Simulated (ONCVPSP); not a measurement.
# An ONCV potential for nickel, from input to tests

Aim: build the potential from the settings below, then test how well it stands in for the atom: other configurations, scattering, ghost states and the plane-wave cutoff that it needs.

The numbers are computed with ONCVPSP 4.0.1.1 (patched build) (PBE, scalar-relativistic, spin-unpolarised reference atom).

**1. Starting point**

Typed settings, in words:

```
element                 : nickel (Ni, Z = 28)
type                    : optimised norm-conserving Vanderbilt (ONCV)
frozen core             : [Ne]
valence charge          : 18
reference configuration : 3s2 3p6 3d8 4s2
partial waves           : 3s+4s: rc 1.10 bohr, ncon 5, nbas 9, qcut 8.2 1/bohr, 2 projectors; 3p: rc 0.80 bohr, ncon 5, nbas 9, qcut 9.8 1/bohr, 1 projector; 3d: rc 0.90 bohr, ncon 3, nbas 7, qcut 14.8 1/bohr, 2 projectors, debl 3.1 Ha; f scattering state at 0.08 Ha: rc 0.95 bohr, ncon 4, nbas 7, qcut 10.4 1/bohr, 1 projector
local potential         : polynomial inside 0.75 bohr (lpopt 5, dvloc0 1 Ha)
core correction         : not asked for
```

The nodes and maxima of the atom's own shells, from an earlier all-electron run, set the scale for the radii.

All-electron outer shells of the reference configuration (PBE, scalar-relativistic, ld1.x):

```csv
shell,level (eV),outermost node (bohr),outermost maximum (bohr)
2p,-844.68,–,0.16
3s,-111.06,0.30,0.64
3p,-71.39,0.27,0.65
3d,-8.87,–,0.63
4s,-5.64,0.92,2.24
4p,-1.22,1.00,3.17
```

**2. Generating the potential**

Contents of Ni.dat:

```
# ATOM AND REFERENCE CONFIGURATION
# atsym  z   nc   nv     iexc    psfile
  Ni 28.00    3    4        4      upf
#
#   n    l    f
    1    0    2.00
    2    0    2.00
    2    1    6.00
    3    0    2.00
    3    1    6.00
    3    2    8.00
    4    0    2.00
#
# PSEUDOPOTENTIAL AND OPTIMIZATION
# lmax
    3
#
#   l,   rc,      ep,       ncon, nbas, qcut
    0    1.10    0.00    5    9    8.20
    1    0.80    0.00    5    9    9.80
    2    0.90    0.00    3    7   14.80
    3    0.95    0.08    4    7   10.40
#
# LOCAL POTENTIAL
# lloc, lpopt,  rc(5),   dvloc0
    4    5    0.75    1.00
#
# VANDERBILT-KLEINMAN-BYLANDER PROJECTORs
# l, nproj, debl
    0    2    0.80
    1    1    1.40
    2    2    3.10
    3    1    1.80
#
# MODEL CORE CHARGE
# icmod, fcfact, rcfact
    0    0.00    0.00
#
# LOG DERIVATIVE ANALYSIS
# epsh1, epsh2, depsh
   -6.00    5.00    0.04
#
# OUTPUT GRID
# rlmax, drl
    6.00    0.01
#
# TEST CONFIGURATIONS
# ncnf
    4
# nvcnf
#   n    l    f
    4
    3    0    2.00
    3    1    6.00
    3    2    8.00
    4    0    1.00
#
    4
    3    0    2.00
    3    1    6.00
    3    2    8.00
    4    0    0.00
#
    4
    3    0    2.00
    3    1    6.00
    3    2    7.00
    4    0    0.00
#
    4
    3    0    2.00
    3    1    6.00
    3    2    6.00
    4    0    0.00
#
```

Command:

```bash
oncvpsp.x < Ni.dat > Ni.out
```

Output in Ni.out (without the consistency checks and plot data):

```text
ONCVPSP  (Optimized Norm-Conservinng Vanderbilt PSeudopotential)
scalar-relativistic version 4.0.1.1, modified

#   n    l    f        energy (Ha)
    1    0    2.00    -3.0179302E+02
    2    0    2.00    -3.6081658E+01
    2    1    6.00    -3.1041524E+01
    3    0    2.00    -4.0813551E+00
    3    1    6.00    -2.6234603E+00
    3    2    8.00    -3.2611809E-01
    4    0    2.00    -2.0737762E-01

Reference configufation results
  iterations    31
  all-electron total energy (Ha)   -1.52053716D+03

Begin loop to  construct optimized pseudo wave functions
and semi-local pseudopoentials for all angular momenta

Calculating optimized projector #   1

 for l=   0

    Fraction of norm inside rc  0.897007
    Optimizing pswf for qcut=   8.20 a_B^-1,  ecut=  33.66 Ha
    Residual kinetic energy error=  3.31D-03 Ha

    Energy error per electron        Cutoff
         Ha          eV             Ha
         0.01000     0.27211       27.64
         0.00100     0.02721       95.06
         0.00010     0.00272      181.55
         0.00001     0.00027      204.52

Calculating optimized projector #   2

 for l=   0

    Fraction of norm inside rc  0.029163
    Optimizing pswf for qcut=   8.20 a_B^-1,  ecut=  33.66 Ha
    Residual kinetic energy error=  5.58D-04 Ha

    Energy error per electron        Cutoff
         Ha          eV             Ha
         0.01000     0.27211        9.57
         0.00100     0.02721       30.80
         0.00010     0.00272       63.10
         0.00001     0.00027      172.18

Calculating optimized projector #   1

 for l=   1

    Fraction of norm inside rc  0.587153
    Optimizing pswf for qcut=   9.81 a_B^-1,  ecut=  48.07 Ha
    Residual kinetic energy error=  2.99D-03 Ha

    Energy error per electron        Cutoff
         Ha          eV             Ha
         0.01000     0.27211       30.56
         0.00100     0.02721      153.44
         0.00010     0.00272      374.12
         0.00001     0.00027      426.42

   Wellstate for l =  2  n =  5
     eigenvalue =   2.7739
     asymptotic potential =   3.2739
     half-point radius =  2.9236

Calculating optimized projector #   1

 for l=   2

    Fraction of norm inside rc  0.532988
    Optimizing pswf for qcut=  14.81 a_B^-1,  ecut= 109.63 Ha
    Residual kinetic energy error=  4.26D-05 Ha

    Energy error per electron        Cutoff
         Ha          eV             Ha
         0.01000     0.27211       78.61
         0.00100     0.02721       92.91
         0.00010     0.00272      104.23
         0.00001     0.00027      246.03

Calculating optimized projector #   2

 for l=   2

    Fraction of norm inside rc  0.057988
    Optimizing pswf for qcut=  14.81 a_B^-1,  ecut= 109.63 Ha
    Residual kinetic energy error=  3.43D-05 Ha

    Energy error per electron        Cutoff
         Ha          eV             Ha
         0.01000     0.27211       72.61
         0.00100     0.02721       90.36
         0.00010     0.00272      103.62
         0.00001     0.00027      142.57

   Wellstate for l =  3  n =  4
     eigenvalue =   0.0800
     asymptotic potential =   0.5800
     half-point radius = 34.1806

Calculating optimized projector #   1

 for l=   3

    Fraction of norm inside rc  0.000000
    Optimizing pswf for qcut=  10.39 a_B^-1,  ecut=  54.00 Ha
    Residual kinetic energy error=  3.56D-10 Ha

    Energy error per electron        Cutoff
         Ha          eV             Ha
         0.01000     0.27211        0.08
         0.00100     0.02721        0.25
         0.00010     0.00272        0.45
         0.00001     0.00027        1.07

Construct Vanderbilt / Kleinmman-Bylander projectors

B matrix Hermiticity error, ll=   0
   1   2    4.2450E-04

  Orthonormal projector coefficients  2.0914E+01  4.5135E+00

B matrix Hermiticity error, ll=   2
   1   2   -3.6157E-04

  Orthonormal projector coefficients -1.2734E+01 -3.4877E+00

Pseudoatom total energy -169.417879

Diagnostic tests using Vanderbilt-Kleinman-Bylander pseudopotentials
  1 or more projectors used as specified by nproj input data

   l    rcore       rmatch      e in        delta e   norm test  slope test

   0   1.1027788   1.1362616  -4.0813551  -0.0000014   1.0002111   1.0002104
   0   1.1027788   1.1362616  -0.2073776   0.0000086   1.0000749   1.0000636

   1   0.8031477   0.8275330  -2.6234603  -0.0000897   0.9999943   1.0000616

   2   0.9052219   0.9327064  -0.3261181  -0.0000783   1.0001070   0.9999555
   2   0.9052219   0.9327064   2.7738819  -0.0000242   1.0004318   1.0004318

   3   0.9552936   0.9842984   0.0800000   0.0001864   1.0000054   1.0000054

 Testing for bound ghosts
   n   l    E NL Schr. Eq   E Basis Diag.   E Cutoff

   1   0       -4.081356       -4.081342    287.67
   2   0       -0.207369        0.079356    287.67

   2   1       -2.623550       -2.617583    468.13

   3   2       -0.326196       -0.291100    314.36

 Testing for highly-localized positive-energy ghosts
       l    <radius>/rc     E Basis Diag.   E Cutoff

       0        0.988603       19.429443    287.67  WARNING - GHOST(+)

Test configuration 0

   n   l     f        eae           eps        diff
   1   0  2.0000 -301.79302479
   2   0  2.0000  -36.08165790
   2   1  6.0000  -31.04152425
   3   0  2.0000   -4.08135507   -4.08135644   -1.37D-06
   3   1  6.0000   -2.62346029   -2.62355003   -8.97D-05
   3   2  8.0000   -0.32611809   -0.32619642   -7.83D-05
   4   0  2.0000   -0.20737762   -0.20736901    8.61D-06

    Total energies and differences
      AE_ref= -1.52053716D+03  AE_tst= -1.52053716D+03  dif=  0.00D+00
      PS_ref= -1.69417879D+02  PS_tst= -1.69417879D+02  dif=  1.59D-12
      PSP excitation error= -1.59D-12

Test configuration 1

   n   l     f        eae           eps        diff
   1   0  2.0000 -302.12970706
   2   0  2.0000  -36.41105929
   2   1  6.0000  -31.37153017
   3   0  2.0000   -4.41610021   -4.41576808    3.32D-04
   3   1  6.0000   -2.95872329   -2.95865942    6.39D-05
   3   2  8.0000   -0.65871516   -0.65889699   -1.82D-04
   4   0  1.0000   -0.48450941   -0.48445097    5.84D-05

    Total energies and differences
      AE_ref= -1.52053716D+03  AE_tst= -1.52019455D+03  dif=  3.43D-01
      PS_ref= -1.69417879D+02  PS_tst= -1.69075261D+02  dif=  3.43D-01
      PSP excitation error= -6.72D-06

Test configuration 2

   n   l     f        eae           eps        diff
   1   0  2.0000 -302.52322818
   2   0  2.0000  -36.79354193
   2   1  6.0000  -31.75492161
   3   0  2.0000   -4.80484065   -4.80405374    7.87D-04
   3   1  6.0000   -3.34774717   -3.34747064    2.77D-04
   3   2  8.0000   -1.04241554   -1.04275674   -3.41D-04

    Total energies and differences
      AE_ref= -1.52053716D+03  AE_tst= -1.51955692D+03  dif=  9.80D-01
      PS_ref= -1.69417879D+02  PS_tst= -1.68437675D+02  dif=  9.80D-01
      PSP excitation error=  3.86D-05

Test configuration 3

   n   l     f        eae           eps        diff
   1   0  2.0000 -303.27509033
   2   0  2.0000  -37.56643301
   2   1  6.0000  -32.52586860
   3   0  2.0000   -5.53382286   -5.53485352   -1.03D-03
   3   1  6.0000   -4.06840434   -4.06890326   -4.99D-04
   3   2  7.0000   -1.72953876   -1.72955059   -1.18D-05

    Total energies and differences
      AE_ref= -1.52053716D+03  AE_tst= -1.51818005D+03  dif=  2.36D+00
      PS_ref= -1.69417879D+02  PS_tst= -1.67060466D+02  dif=  2.36D+00
      PSP excitation error= -2.98D-04

Test configuration 4

   n   l     f        eae           eps        diff
   1   0  2.0000 -304.15207344
   2   0  2.0000  -38.47095693
   2   1  6.0000  -33.42827183
   3   0  2.0000   -6.36070931   -6.36421890   -3.51D-03
   3   1  6.0000   -4.88499776   -4.88575016   -7.52D-04
   3   2  6.0000   -2.51637760   -2.51453111    1.85D-03

    Total energies and differences
      AE_ref= -1.52053716D+03  AE_tst= -1.51606490D+03  dif=  4.47D+00
      PS_ref= -1.69417879D+02  PS_tst= -1.64945930D+02  dif=  4.47D+00
      PSP excitation error=  3.15D-04
```

Wall time 4.4 s (1 thread of Neoverse-V1, shared host).

All-electron and pseudo partial waves u(r) = r·R(r), from the program's wave files:

| r (bohr) | 3p AE | 3p PS | 3s AE | 3s PS |
| --- | --- | --- | --- | --- |
| 0.055 | -0.3468 | 0.0244 | 0.1878 | 0.1369 |
| 0.110 | -0.6236 | 0.0928 | -0.4457 | 0.2717 |
| 0.165 | -0.5812 | 0.1975 | -0.6925 | 0.4039 |
| 0.220 | -0.3223 | 0.3325 | -0.5429 | 0.5343 |
| 0.275 | 0.0231 | 0.4892 | -0.1865 | 0.6629 |
| 0.330 | 0.3676 | 0.6525 | 0.2230 | 0.7871 |
| 0.385 | 0.6649 | 0.8068 | 0.5963 | 0.9016 |
| 0.440 | 0.8966 | 0.9443 | 0.8932 | 1.0006 |
| 0.495 | 1.0604 | 1.0621 | 1.1028 | 1.0804 |
| 0.550 | 1.1618 | 1.1528 | 1.2303 | 1.1399 |
| 0.605 | 1.2121 | 1.2068 | 1.2901 | 1.1796 |
| 0.660 | 1.2214 | 1.2202 | 1.2963 | 1.1983 |
| 0.715 | 1.2003 | 1.2002 | 1.2636 | 1.1938 |
| 0.770 | 1.1574 | 1.1574 | 1.2040 | 1.1637 |
| 0.825 | 1.0997 | 1.0997 | 1.1274 | 1.1090 |
| 0.880 | 1.0331 | 1.0331 | 1.0414 | 1.0352 |
| 0.935 | 0.9616 | 0.9616 | 0.9517 | 0.9502 |
| 0.990 | 0.8885 | 0.8885 | 0.8621 | 0.8617 |
| 1.045 | 0.8160 | 0.8160 | 0.7752 | 0.7751 |
| 1.100 | 0.7457 | 0.7457 | 0.6931 | 0.6929 |
| 1.155 | 0.6786 | 0.6786 | 0.6165 | 0.6164 |
| 1.210 | 0.6154 | 0.6154 | 0.5461 | 0.5459 |
| 1.265 | 0.5564 | 0.5564 | 0.4819 | 0.4818 |
| 1.320 | 0.5018 | 0.5018 | 0.4241 | 0.4240 |
| 1.375 | 0.4515 | 0.4515 | 0.3721 | 0.3720 |
| 1.430 | 0.4056 | 0.4056 | 0.3258 | 0.3257 |

**3. Transferability, from the output's test configurations**

Excitation and ionisation energies from 3s2 3p6 3d8 4s2, with the error of the potential.

```csv
valence configuration,charge,ΔE all-electron (eV),error AE − PS (meV)
3s2 3p6 3d8 4s1,+1,9.323,-0.2
3s2 3p6 3d8 4s0,+2,26.674,+1.1
3s2 3p6 3d7 4s0,+3,64.140,-8.1
3s2 3p6 3d6 4s0,+4,121.697,+8.6
```

**4. Logarithmic derivatives**

Taken from the files of the generation run. The phase is arctan(r·R′/R) of the radial function R, unwrapped, with energies in Ha. A pole is an energy at which the radial function vanishes at the test radius. The pseudo phase is shifted by a multiple of π to meet the all-electron one at the reference energy. Levels narrower than the energy grid can be missing from the poles. The last column is the largest difference on the grid between −0.5 and +0.5 Ha.

| channel | radius (bohr) | reference (Ha) | poles AE | poles PS | window around the reference with phases within 0.05 rad (Ha) | largest difference near zero (rad) |
| --- | --- | --- | --- | --- | --- | --- |
| s | 1.12 | -0.21 | -2.71 | -2.71 | the whole range | 0.000 |
| p | 0.81 | -2.62 | 3.95 | 3.70 | the whole range | 0.003 |
| d | 0.92 | -0.33 | 2.92 | 2.92 | the whole range | 0.000 |
| f | 0.97 | 0.08 | none | none | the whole range | 0.000 |

Phases (rad) along the scan:

```csv
E (Ha),p AE,p PS,d AE,d PS
-5.96,0.081,0.070,1.047,1.047
-5.40,-0.162,-0.170,0.996,0.996
-4.84,-0.406,-0.411,0.930,0.930
-4.28,-0.626,-0.628,0.843,0.843
-3.72,-0.809,-0.810,0.722,0.722
-3.16,-0.955,-0.955,0.550,0.550
-2.60,-1.070,-1.070,0.302,0.302
-2.04,-1.161,-1.161,-0.035,-0.035
-1.48,-1.235,-1.235,-0.417,-0.417
-0.92,-1.295,-1.296,-0.753,-0.753
-0.36,-1.345,-1.347,-1.002,-1.002
0.20,-1.388,-1.390,-1.176,-1.176
0.76,-1.424,-1.427,-1.300,-1.300
1.32,-1.456,-1.460,-1.393,-1.393
1.88,-1.485,-1.490,-1.466,-1.466
2.44,-1.511,-1.517,-1.526,-1.526
3.00,-1.534,-1.542,-1.577,-1.577
3.56,-1.556,-1.565,-1.624,-1.624
4.12,-1.577,-1.587,-1.668,-1.668
4.68,-1.597,-1.609,-1.711,-1.711
```

**5. Convergence and ghost test**

Read off the output, the cutoffs (Ha) at which the residual kinetic energy of the hardest occupied pseudo-wave falls to 1 and 0.1 mHa per electron: 153 Ha and 374 Ha.

The program's own ghost test: no bound ghost flagged; GHOST(+) flagged for s at 528.7 eV.

Cutoff (Ha) at which the first wave of each channel reaches a given error (Ha per electron):

```
  error      s      p      d    f
1.0e-02   27.6   30.6   78.6  0.1
3.2e-03   34.3   40.2   86.2  0.2
1.0e-03   95.1  153.4   92.9  0.3
3.2e-04  163.1  329.2   98.3  0.3
1.0e-04  181.5  374.1  104.2  0.4
3.2e-05  194.6  403.7  121.4  0.7
1.0e-05  204.5  426.4  246.0  1.1
```

**6. Results**

| quantity | value |
| --- | --- |
| cutoffs for 1 and 0.1 mHa per electron, occupied waves | 153 Ha and 374 Ha |
| bound ghosts | none found |
| GHOST(+) flags | s at 529 eV |
| largest test error (AE − PS) | +8.6 meV, for 3s2 3p6 3d6 4s0 |
| largest phase difference near zero energy, channels read | 0.003 rad |

**Reading.** By total energies transferability is good: the largest error is 8.6 meV on 121.7 eV, for 3s2 3p6 3d6 4s0. The potential is very hard: the looser tolerance needs 153 Ha. At the looser tolerance the 3p wave is the slowest; 3s needs 95 Ha. The program's ghost test flags no bound state. Near zero energy the phases of the channels with partial waves agree within 0.003 rad. The program also flags highly localised states, GHOST(+) (s). These are tests on the free atom; a crystal test is still owed.
